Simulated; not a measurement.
**InGaN2: one candidate of a structure search**

Aim: relax a trial structure of InGaN2 and see where it ends.

Method: DFT PBE, scalar-relativistic, plane waves, PAW.

## Step 1: The structure to begin with

Symmetry: P6/mmm, No. 191, hexagonal system. The conventional cell has a = 3.578 Å, b = 3.578 Å, c = 6.244 Å, α = 90.00°, β = 90.00°, γ = 120.00°. Around In (site symmetry 6/mmm) lie 2 Ga at 3.12 Å and 6 In at 3.58 Å. Around Ga (site symmetry 6/mmm) lie 6 N at 2.07 Å. N (site symmetry -6m2) has 3 Ga at 2.07 Å and 3 N at 2.07 Å as nearest neighbours.

As a file:

```cif
data_structure
_symmetry_space_group_name_H-M 'P 1'
_symmetry_Int_Tables_number 1
_cell_length_a 3.5781
_cell_length_b 3.5781
_cell_length_c 6.2441
_cell_angle_alpha 90.000
_cell_angle_beta 90.000
_cell_angle_gamma 120.000
_cell_volume 69.23
loop_
_atom_site_label
_atom_site_type_symbol
_atom_site_fract_x
_atom_site_fract_y
_atom_site_fract_z
_atom_site_occupancy
In1 In 0.00000 0.00000 0.50000 1
Ga1 Ga 0.00000 0.00000 0.00000 1
N1 N 0.33333 0.66667 0.00000 1
N2 N 0.66667 0.33333 0.00000 1
```

A structure generator made this guess: random cell by space group and Wyckoff sites (P6/mmm, No. 191). The dimensions are guesses.

## Step 2: The guess as it stands, on a coarse mesh

The input, input.yaml:

```yaml
crystal:
  lattice:
    - [3.57806576, 0.0, 0.0]
    - [-1.78903288, 3.09869585, 0.0]
    - [0.0, 0.0, 6.244148]
  atoms:
    - { symbol: In, position: [0.0, 0.0, 0.5] }
    - { symbol: Ga, position: [0.0, 0.0, 0.0] }
    - { symbol: "N", position: [0.33333333, 0.66666667, 0.0] }
    - { symbol: "N", position: [0.66666667, 0.33333333, 0.0] }
basis:
  ecutwfc: 420
kpoints:
  mp_grid: { grid: [6, 6, 4] }
hamiltonian:
  xc: pbe
scf:
  occupations: { method: gaussian, width: 0.1 }
  lower_state_search: "off"
output:
  forces: true
  stress: true
  eigenvalues: true
```

Started as:

```console
$ dft run input.yaml --threads 1 --pin off --max-ram 2560MiB --backend cpu --events-out ev --progress --plain --runs-dir out
```

The program printed (excerpt; [...] marks lines left out):

```text
[...]
SCF converged after 9 iterations
Free energy (F): -10142.239409 eV
[...]
E sigma→0 (E₀):  -10142.223784 eV
Entropy (-TS):   -0.031249 eV (-7.812 meV/atom)
Fermi energy:    7.499450 eV
[...]
--- Forces (eV/Å), atoms counted from 1 ---
  atom   1  In    -0.00000000     0.00000000     0.00000000
  atom   2  Ga    -0.00000000    -0.00000000     0.00000000
  atom   3  N      0.00000000     0.00000000     0.00000000
  atom   4  N     -0.00000000     0.00000000     0.00000000
[...]
--- Stress (GPa, compression-positive) ---
        9.190922       0.000000      -0.000000
        0.000000       9.190922       0.000000
       -0.000000       0.000000      -1.207050
  P = ⅓ Tr σ = 5.7249 GPa (57.249 kbar)
--- Band table (eV; the first three rows and the last of 21) ---
  k-point 0: bands = ["-10.2205", "-7.3726", "-7.2215", "-7.2215", "-7.1720", "-7.1720", "-7.1700", "-7.1700", "-6.9756", "-6.9756", "-6.6978", "-2.2921", "0.8710", "2.1257", "3.7241", "3.7241", "6.0257", "6.0257", "8.4687", "8.9805", "9.1698", "15.3363"]
[...]
```

Wall time 1.8 s (1 thread of Arm Neoverse V2, shared host); peak memory 0.34 GiB.

From the probe: pressure 5.7 GPa, largest force 0.00 eV/Å, gap on this mesh none (metal). A guess like this is first relaxed loosely on the coarse mesh.

## Step 3: Spin check on a coarse mesh

Edit input.yaml of step 2 so:

```diff
@@ -8,4 +8,4 @@
     - { symbol: Ga, position: [0.0, 0.0, 0.0] }
-    - { symbol: "N", position: [0.33333333, 0.66666667, 0.0] }
-    - { symbol: "N", position: [0.66666667, 0.33333333, 0.0] }
+    - { symbol: "N", position: [0.33333333, 0.66666667, 0.0], spin: 1.0 }
+    - { symbol: "N", position: [0.66666667, 0.33333333, 0.0], spin: 1.0 }
 basis:
@@ -23 +23,4 @@
   eigenvalues: true
+  populations: true
+magnetization:
+  spin_polarized: true
```

Started as:

```console
$ dft run input.yaml --threads 1 --pin off --max-ram 2560MiB --backend cpu --events-out ev --progress --plain --runs-dir out
```

The program printed (excerpt; [...] marks lines left out):

```text
[...]
SCF converged after 21 iterations
Magnetization: 0.4651 μB (18.2325 up, 17.7675 down)
Absolute magnetization: 0.4735 μB (∫|ρ↑−ρ↓|, with the PAW one-centre terms)
Spin contamination: 0.0062 ħ² per cell (⟨S²⟩ above its minimum at these occupations)
[...]
        0.000000       9.203322       0.000000
       -0.000000       0.000000      -0.775786
  P = ⅓ Tr σ = 5.8770 GPa (58.770 kbar)
--- Band table (eV; the first three rows and the last of 42) ---
[... band rows left out ...]
[...]
--- Löwdin populations: 4 sites ---
  site symbol       q [e]    m [muB]
     0     In     12.7340     0.0537
     1     Ga     12.3603    -0.0032
     2      N      5.3966     0.2059
     3      N      5.3966     0.2059
  spilling = 0.003125 (of n_electrons = 36.000000)
```

Run time: 7.5 s. Hardware: 1 thread of Arm Neoverse V2, shared host; peak memory 0.36 GiB.

By site:

```csv
atom,moment in the atom's sphere (μB),Löwdin electrons
In1,0.02,12.73
Ga2,0.01,12.36
N3,0.17,5.40
N4,0.17,5.40
```

The same cell is solved with trial moments on N. The largest site moment that stays is 0.17 μB and the cell's total 0.47 μB. The workflow keeps spin only above 0.25 μB on a site, so the next run goes without spin, although a moment survived, so a magnetic state may lie a little lower.

[end of part 1 of 3]
